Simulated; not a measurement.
# Al2TeC: one candidate of a structure search, part 2 of 2

Aim: relax a trial structure of Al2TeC and see where it ends.

DFT PBE, scalar-relativistic, plane waves, PAW. Earlier steps stand in the parts before.

## (4) Relaxation on the finer mesh

The end of the coarse run is made exact in the group found at a tolerance of 0.06 Å and reduced to its primitive cell.

Input file input.yaml:

```yaml
crystal:
  lattice:
    - [4.7720786628, 0.0, 0.0]
    - [-2.3860393314, 4.1327413509, 0.0]
    - [0.0, 0.0, 8.5504002341]
  atoms:
    - { symbol: Al, position: [0.0, 0.0, 0.2912351416] }
    - { symbol: Al, position: [0.0, 0.0, 0.7087648584] }
    - { symbol: Te, position: [0.0, 0.0, 0.0] }
    - { symbol: C, position: [0.0, 0.0, 0.5] }
basis:
  ecutwfc: 420
kpoints:
  mp_grid: { grid: [12, 12, 6] }
hamiltonian:
  xc: pbe
scf:
  occupations: { method: gaussian, width: 0.1 }
output:
  forces: true
  stress: true
  eigenvalues: true
  write_density: true
  write_potential: true
  elf: true
  volumetric_format: npy
relax:
  adjacent_minimum: "off"
  f_tol: 0.01
  max_steps: 80
  cell: { stress_tol: 0.05 }
```

The run is started by

```bash
> dft run input.yaml --threads 1 --pin off --max-ram 2048MiB --backend cpu --events-out ev --progress --plain --runs-dir out
```

Log:

```text
Warning: RAYON_NUM_THREADS=1 ignored (pool sized by the plan → 1); use --threads N
Engine: dft, aarch64-unknown-linux-gnu
Pseudopotentials: kind: paw
Pseudopotential: Al, paw, valence charge 3, recommended cutoff 420 eV (normal), Al.paw
Pseudopotential: Te, paw, valence charge 16, recommended cutoff 420 eV (normal), Te.paw
Pseudopotential: C, paw, valence charge 4, recommended cutoff 420 eV (normal), C.paw
Functional definition: PBE
  parameter kappa = 0.804
  parameter beta = 0.06672455060314922
  exchange = pbe_x(kappa = kappa, mu = beta*pi^2/3)
  correlation = pbe_c(beta = beta)
Crystal: 4 atoms, lattice volume = 168.629 Å³
Basis set: ecut = 420 eV, 3287 PW (Γ), exchange–correlation on 64×64×120 points (8 copies of the dense FFT grid, shifted against one another)
Bands: 17, of which v1, the nominal top of the filled ones, is band 13 counted from 1 (12 counted from 0)
Symmetry: 24 space group operations
Space group: P6/mmm (ITA 191), of the structure as read, at distance tolerance 5.5e-5 Å
k-points: 76 of 864
Non-local potential: Al, projectors of the file, l = 0: 2, l = 1: 2, l = 2: 1
Non-local potential: Te, projectors of the file, l = 0: 2, l = 1: 2, l = 2: 2, l = 3: 2
Non-local potential: C, projectors of the file, l = 0: 2, l = 1: 2, l = 2: 1
PAW form: soft (Blöchl's): semilocal exchange-correlation on the pseudo side does not see the compensation charge
PAW one-centre angular grid: Al, 110 points (default); XC on 64 Gauss nodes
PAW one-centre angular grid: Te, 590 points (default); XC on 64 Gauss nodes
PAW one-centre angular grid: C, 110 points (default); XC on 64 Gauss nodes
Initial density: superposition of atomic densities (neutral atoms: chi_scale 0, normalization atom), corrected by the library's trained network
Initial wavefunctions: pseudopotential atomic-orbital guess
Functional: x = pbe(κ = 0.804, μ = 0.2195149727645171), c = pbe(β = 0.06672455060314922)
SCF iter   1: F=—  HF=-8300.285116 eV  |F-HF|=—  |Δ(HF+E_count)|=         —  Δρ=2.48e-2  dr2=3.56e0  ethr=1.77e-3  ⟨swp⟩=6.3  Hψ=7695  notcnv=0
preconditioner: auto → LDOS  [metal: Δε(μ)=0.021 eV  Ē_g=6.537 eV  σ=0.100 eV  W_gap=0.11  n_scr=22 (ndim 8)  ℏωp=11.4 eV  f_vac=0.126  D(μ)=2.11/eV (n_scr^D=4)  β→1.0]
SCF iter   2: F=—  HF=-8299.842142 eV  |F-HF|=—  |Δ(HF+E_count)|=   4.43e-1  Δρ=1.00e-2  dr2=3.86e-1  ethr=1.77e-3  ⟨swp⟩=3.2  Hψ=3032  notcnv=0
SCF iter   3: F=—  HF=-8299.806318 eV  |F-HF|=—  |Δ(HF+E_count)|=   3.58e-2  Δρ=3.71e-3  dr2=1.47e-1  ethr=1.48e-3  ⟨swp⟩=2.2  Hψ=2051  notcnv=0
SCF iter   4: F=—  HF=-8299.788942 eV  |F-HF|=—  |Δ(HF+E_count)|=   1.74e-2  Δρ=1.67e-3  dr2=1.15e-2  ethr=5.66e-4  ⟨swp⟩=1.9  Hψ=1845  notcnv=0
SCF iter   5: F=—  HF=-8299.787501 eV  |F-HF|=—  |Δ(HF+E_count)|=   1.44e-3  Δρ=7.97e-4  dr2=2.35e-3  ethr=4.44e-5  ⟨swp⟩=1.6  Hψ=1707  notcnv=0
SCF iter   6: F=—  HF=-8299.787055 eV  |F-HF|=—  |Δ(HF+E_count)|=   4.46e-4  Δρ=1.25e-4  dr2=7.14e-5  ethr=9.04e-6  ⟨swp⟩=2.0  Hψ=1702  notcnv=0
SCF iter   7: F=—  HF=-8299.786946 eV  |F-HF|=—  |Δ(HF+E_count)|=   1.10e-4  Δρ=4.06e-5  dr2=4.98e-6  ethr=2.75e-7  ⟨swp⟩=2.1  Hψ=1943  notcnv=0
SCF iter   8: F=—  HF=-8299.786945 eV  |F-HF|=—  |Δ(HF+E_count)|=   7.17e-7  Δρ=1.70e-5  dr2=1.11e-6  ethr=1.92e-8  ⟨swp⟩=2.2  Hψ=2245  notcnv=0
SCF iter   9: F=-8299.786945 eV  HF=-8299.786945 eV  |F-HF|=7.89e-8  |Δ(HF+E_count)|=   2.84e-8  Δρ=3.91e-6  dr2=9.53e-8  ethr=3.85e-10  ⟨swp⟩=10.0  Hψ=10467  notcnv=0
SCF 1 converged in 9 iterations: F = -8299.786945 eV  dr2 = 9.53e-8
relax step   1: F+E_penalty+E_count = -8299.78694474 eV  Δ(F+E_penalty+E_count) = +0.000e0 eV  max|allowed force component| = 3.095e-2 eV/Å  Δτ_max = 0.0000 Å  P = +0.004 GPa  Ω = 168.629 Å³  (9 SCF iters, dr2 threshold 1.00e-7 eV, accepted)
Crystal: 4 atoms, lattice volume = 168.620 Å³
Initial density: handed on by an earlier stage of this run
Initial wavefunctions: those handed on with the density
iter 1 solved again at ethr=1.57e-7 eV; its pass at ethr=3.10e-3 eV (dr2=4.09e-5 eV) is discarded
SCF iter   1: F=—  HF=-8299.787082 eV  |F-HF|=—  |Δ(HF+E_count)|=         —  Δρ=8.43e-5  dr2=4.34e-5  ethr=1.57e-7  ⟨swp⟩=2.2  Hψ=8202  notcnv=0
preconditioner: auto → LDOS  [metal: Δε(μ)=0.006 eV  Ē_g=6.456 eV  σ=0.100 eV  W_gap=0.03  n_scr=22 (ndim 8)  ℏωp=11.4 eV  f_vac=0.058  D(μ)=5.24/eV (n_scr^D=36)  β→1.0]
SCF iter   2: F=—  HF=-8299.786988 eV  |F-HF|=—  |Δ(HF+E_count)|=   9.39e-5  Δρ=2.73e-5  dr2=3.45e-6  ethr=1.57e-7  ⟨swp⟩=2.6  Hψ=1908  notcnv=0
SCF iter   3: F=—  HF=-8299.786988 eV  |F-HF|=—  |Δ(HF+E_count)|=   6.31e-8  Δρ=9.70e-6  dr2=8.35e-7  ethr=1.33e-8  ⟨swp⟩=2.3  Hψ=1851  notcnv=0
SCF iter   4: F=—  HF=-8299.786988 eV  |F-HF|=—  |Δ(HF+E_count)|=   9.68e-8  Δρ=5.03e-6  dr2=8.23e-8  ethr=3.21e-9  ⟨swp⟩=2.6  Hψ=2092  notcnv=0
SCF iter   5: F=-8299.786988 eV  HF=-8299.786988 eV  |F-HF|=4.69e-9  |Δ(HF+E_count)|=   1.72e-8  Δρ=1.66e-6  dr2=7.83e-9  ethr=2.30e-10  ⟨swp⟩=9.6  Hψ=8737  notcnv=0
SCF 2 converged in 5 iterations: F = -8299.786988 eV  dr2 = 7.83e-9
relax step   2: F+E_penalty+E_count = -8299.78698807 eV  Δ(F+E_penalty+E_count) = -4.333e-5 eV  max|allowed force component| = 2.556e-3 eV/Å  Δτ_max = 0.0012 Å  P = -0.010 GPa  Ω = 168.620 Å³  energy of the carried Pulay correction = +2.591e-6 eV  (5 SCF iters, dr2 threshold 5.99e-8 eV, accepted)
Initial wavefunctions: pseudopotential atomic-orbital guess (no wavefunctions were taken with the density)
iter 1 solved again at ethr=3.04e-7 eV; its pass at ethr=3.10e-3 eV (dr2=7.90e-5 eV) is discarded
SCF iter   1: F=—  HF=-8299.787072 eV  |F-HF|=—  |Δ(HF+E_count)|=         —  Δρ=5.92e-6  dr2=7.59e-8  ethr=3.04e-7  ⟨swp⟩=3.5  Hψ=11433  notcnv=0
eigensolver tolerance schedule: the retry pair's looser diagonalisation over-reported the residual by 1040.27 of it (diagonalisation noise at 0.11 of the residual, at the tolerance the schedule requests for it); recorded, not acted on — ethr = c·dr2/N_el stays at c = 1.0e-1
preconditioner: auto → LDOS  [metal: Δε(μ)=0.006 eV  Ē_g=6.456 eV  σ=0.100 eV  W_gap=0.03  n_scr=22 (ndim 8)  ℏωp=11.4 eV  f_vac=0.058  D(μ)=5.23/eV (n_scr^D=36)  β→1.0]
SCF iter   2: F=—  HF=-8299.786985 eV  |F-HF|=—  |Δ(HF+E_count)|=   8.69e-5  Δρ=7.16e-6  dr2=1.40e-7  ethr=2.92e-10  ⟨swp⟩=3.0  Hψ=2882  notcnv=0
SCF iter   3: F=—  HF=-8299.786985 eV  |F-HF|=—  |Δ(HF+E_count)|=   2.10e-8  Δρ=2.92e-6  dr2=1.23e-8  ethr=2.92e-10  ⟨swp⟩=1.5  Hψ=1339  notcnv=0
SCF iter   4: F=—  HF=-8299.786985 eV  |F-HF|=—  |Δ(HF+E_count)|=  9.68e-10  Δρ=8.31e-7  dr2=8.63e-10  ethr=4.71e-11  ⟨swp⟩=2.2  Hψ=1779  notcnv=0
SCF iter   5: F=—  HF=-8299.786985 eV  |F-HF|=—  |Δ(HF+E_count)|=  5.97e-10  Δρ=1.84e-6  dr2=6.89e-9  ethr=3.32e-12  ⟨swp⟩=2.1  Hψ=2064  notcnv=0
SCF iter   6: F=—  HF=-8299.786985 eV  |F-HF|=—  |Δ(HF+E_count)|=  4.67e-10  Δρ=8.09e-7  dr2=1.34e-9  ethr=3.32e-12  ⟨swp⟩=2.0  Hψ=1835  notcnv=0
SCF iter   7: F=—  HF=-8299.786985 eV  |F-HF|=—  |Δ(HF+E_count)|=  1.36e-10  Δρ=2.59e-7  dr2=1.40e-10  ethr=3.32e-12  ⟨swp⟩=1.3  Hψ=1313  notcnv=0
SCF iter   8: F=-8299.786985 eV  HF=-8299.786985 eV  |F-HF|=5.46e-12  |Δ(HF+E_count)|=  1.64e-11  Δρ=2.21e-8  dr2=6.08e-13  ethr=1.00e-12  ⟨swp⟩=5.2  Hψ=6390  notcnv=0
SCF 3 converged in 8 iterations: F = -8299.786985 eV  dr2 = 6.08e-13
relax step   3: F+E_penalty+E_count = -8299.78698523 eV  Δ(F+E_penalty+E_count) = +2.840e-6 eV  max|allowed force component| = 2.706e-3 eV/Å  Δτ_max = 0.0000 Å  P = -0.010 GPa  Ω = 168.620 Å³  stress off target by 1.59e-2 GPa  SCF on the basis re-selected at this cell (its energy is not comparable with the rows above)  (8 SCF iters)
basis re-selected at this cell: Δ(F+E_penalty+E_count) = +2.840e-6 eV, ΔP = +0.000 GPa vs the last step (what re-selecting the basis moved, of the pressure what is left beyond the Pulay correction that the steps carried, after the strain that the cell walked since its last selection, with what the two solves' SCF thresholds leave and, on support functions, any second-order correction that the steps lacked; it is no measure of the basis error at this ecutwfc). This SCF's stress stands 1.59e-2 GPa from its target on what of the cell is left free (relax.cell.stress_tol is 5.00e-2 GPa) and its largest allowed force component is 2.71e-3 eV/Å (relax.f_tol is 1.00e-2 eV/Å): within both
SCF converged after 8 iterations
Free energy (F): -8299.786985 eV
Harris-Foulkes:  -8299.786985 eV  (|F-HF|=5.46e-12)
Internal energy: -8299.760823 eV  (E = F + TS)
E sigma→0 (E₀):  -8299.773904 eV
Entropy (-TS):   -0.026162 eV (-6.540 meV/atom)
Fermi energy:    0.802627 eV
--- Per-component energies (eV) ---
  E_band       = -410.457018
  E_kinetic    = 303.912647
  E_local      = -2552.489749  (includes V_loc(G=0)·N_el)
  E_nonlocal   = -260.261540
  E_hartree    = 1352.331468
  E_xc         = -244.496841
  E_vxc        = -211.519568  (∫ρ·V_xc dr)
  E_paw        = -5696.678016  (= ΣΔE_a)
  E_vpaw       = -394.761568  (= ΣTr[D̂ρ^β])
  E_aug_tail   = -0.000194  (compensation charges beyond the density's cutoff)
  E_ewald      = -1202.078599
  E_smearing   = -0.026162  (= −TS)
  E_closure    = 0.000000  (closes the sum)
  Σ components = -8299.786985   (vs F -8299.786985, Δ=0.00e0)
--- Forces (eV/Å), atoms counted from 1 ---
  atom   1  Al    -0.00000000    -0.00000000    -0.00270601
  atom   2  Al     0.00000000     0.00000000     0.00270601
  atom   3  Te     0.00000000     0.00000000     0.00000000
  atom   4  C      0.00000000     0.00000000     0.00000000
  max |Σ_I F_I| component: 1.16e-18 eV/Å
--- Stress (GPa, compression-positive) ---
       -0.007276       0.000000       0.000000
        0.000000      -0.007276      -0.000000
        0.000000      -0.000000      -0.015886
  P = ⅓ Tr σ = -0.0101 GPa (-0.101 kbar)
--- Band table (eV; the first three rows and the last of 76) ---
  k-point 0: bands = ["-35.7345", "-35.6267", "-35.6267", "-35.4459", "-35.4459", "-10.3554", "-8.5063", "-5.2697", "-2.2324", "-0.2296", "-0.2296", "0.0290", "0.9426", "0.9426", "3.8961", "3.9539", "3.9539"]
  k-point 1: bands = ["-35.7345", "-35.6267", "-35.6267", "-35.4459", "-35.4459", "-10.3487", "-8.5370", "-5.1348", "-2.5633", "-0.2108", "-0.2108", "0.3949", "0.8896", "0.8896", "3.6228", "4.1174", "4.1174"]
  k-point 2: bands = ["-35.7345", "-35.6267", "-35.6267", "-35.4459", "-35.4459", "-10.3351", "-8.5964", "-4.7872", "-3.1835", "-0.1691", "-0.1691", "0.7840", "0.7840", "1.1152", "3.0443", "4.5588", "4.5588"]
  k-point 75: bands = ["-35.7344", "-35.6267", "-35.6267", "-35.4457", "-35.4457", "-10.1540", "-8.5175", "-4.2587", "-3.3322", "-1.1971", "-1.1971", "-0.0168", "-0.0168", "2.2561", "3.5684", "3.5684", "3.7523"]
--- Relaxed structure (2 steps of the walk, 2 accepted, 1 SCFs on fresh bases) ---
  F+E_penalty+E_count = -8299.78698523 eV   max|allowed force component| = 2.706e-3 eV/Å   (the final SCF, on the basis selected at the relaxed cell)
  cell:  # Å, volume = 168.6197 Å³
    - [4.770837741859581, 0.0, -6.931481737595787e-36]
    - [-2.3854188709297905, 4.131666681783983, 3.465740868797893e-36]
    - [-1.241952349473882e-35, 0.0, 8.554378103146442]
  atoms:
    - { symbol: Al, position: [9.93309859768842e-36, 5.9010684179203454e-36, 0.2913738813867743] }
    - { symbol: Al, position: [-9.344888126465349e-36, -5.749370001007227e-36, 0.7086261186132257] }
    - { symbol: Te, position: [-9.996096935346095e-37, -4.095857256654225e-37, 0.0] }
    - { symbol: C, position: [4.113992223115368e-37, 2.57887308752303e-37, 0.4999999999999999] }
```

Run time: 38 s. Hardware: 1 thread of Arm Neoverse V2, shared host; peak memory 0.52 GiB.

The steps of the relaxation:

| step | E - E(step 1) (eV/cell) | largest force component (eV/Å) | pressure (GPa) | volume (Å³) |
| --- | --- | --- | --- | --- |
| 1 | 0.0000 | 0.0310 | 0.00 | 168.63 |
| 2 | 0.0000 | 0.0026 | -0.01 | 168.62 |
| 3 | 0.0000 | 0.0027 | -0.01 | 168.62 |

Step 1 is the start. Step 3 repeats the geometry before it on a plane-wave basis chosen anew for that cell, so its energy need not be comparable with the rows above.

|  | before | after | change |
| --- | --- | --- | --- |
| a (Å) | 4.772 | 4.771 | 0.0 % |
| b (Å) | 4.772 | 4.771 | 0.0 % |
| c (Å) | 8.550 | 8.554 | 0.0 % |
| volume (Å³/atom) | 42.16 | 42.15 | 0.0 % |
| shortest distance (Å) | 1.785 | 1.785 | 0.0 % |
| space group (0.01 Å) | P6/mmm | P6/mmm | same |

The run keeps the 24 symmetry operations of the start, so it could not have lowered the symmetry.

Density in a lattice plane of the grid's cell (edges 4.77 and 8.55 Å, at 0.000 of the third edge), which holds Al and Te and C.

Values in e/Å³, 12 rows by 6 columns:
```
 2.39  0.51  0.08  0.02  0.08  0.51
 0.40  0.21  0.04  0.01  0.04  0.21
 0.10  0.14  0.04  0.01  0.04  0.14
 0.12  0.17  0.04  0.01  0.04  0.17
 1.12  0.35  0.04  0.01  0.04  0.35
 1.67  0.56  0.04  0.01  0.04  0.56
 1.12  0.35  0.04  0.01  0.04  0.35
 0.12  0.17  0.04  0.01  0.04  0.17
 0.10  0.14  0.04  0.01  0.04  0.14
 0.40  0.21  0.04  0.01  0.04  0.21
 2.39  0.51  0.08  0.02  0.08  0.51
17.58  1.23  0.11  0.02  0.11  1.23
```
Columns run along the first of these edges and rows up along the second, over one cell in 6 and 12 even steps from the bottom left corner. Atoms in the plane (fractional): Al at (0.00, 0.29), Al at (1.00, 0.71), Te at (1.00, 0.00), C at (0.00, 0.50).

ELF in the same plane.

Ten even steps from ' ' (0.01) to '@' (0.86):
```
  ..==##%%**..  ..**%%##==..
==++**####==      ==####**++
%%%%%%##++::      ::++##%%%%
**##%%##==::      ::==##%%##
..  --**==::      ::==**--  
==..::++++--      --++++::..
..--####**--      --**####--
@@@@@@%%**--      --**%%@@@@
##%%@@%%**--      --**%%@@%%
  ==%%%%**--      --**%%%%==
##%%@@%%**--      --**%%@@%%
@@@@@@%%**--      --**%%@@@@
..--####**--      --**####--
==..::++++--      --++++::..
..  --**==::      ::==**--  
**##%%##==::      ::==##%%##
%%%%%%##++::      ::++##%%%%
==++**####==      ==####**++
  ..==##%%**..  ..**%%##==..
==  --**%%##..  ..##%%**--  
```
Columns run along the first of these edges and rows up along the second, over one cell in 14 and 20 even steps from the bottom left corner. Atoms in the plane (fractional): Al at (0.00, 0.29), Al at (1.00, 0.71), Te at (1.00, 0.00), C at (0.00, 0.50).

Both are smooth fields of the valence electrons: close to the nuclei they are not physical.

The highest ELF values outside the cores: 0.88 beside C, off the lines to its neighbours, 0.8 Å from C; 0.78 on the Al–Te line, 0.9 Å from Al; 0.78 beside Te, off the lines to its neighbours, 1.4 Å from Te.

## (5) Outcome

What follows sums up all 2 parts. Changes of volume or cell count from the first structure of part 1.

```
                              quantity                                                                       value
symmetry at the end (tolerance 0.05 Å)                                                space group P6/mmm (No. 191)
                     conventional cell  a = 4.771 Å, b = 4.771 Å, c = 8.554 Å, α = 90.00°, β = 90.00°, γ = 120.00°
                                volume                                                               42.15 Å³/atom
              energy over the elements                                                               +1.53 eV/atom
                       gap on the mesh                                                                none (metal)
```

The symmetry goes from space group P6mm (No. 183) to space group P6/mmm (No. 191), and the volume per atom grows by 7.1 % from the first guess. The formation energy is positive, so the separate elements lie lower. No finished test with a distortion of lower symmetry is shown, so the end may be a saddle point. These runs have no spin-orbit coupling; with Te it would split and shift bands. Where forces pass 15 eV/Å atoms stand far too close, the PAW spheres overlap strongly and those numbers are rough.
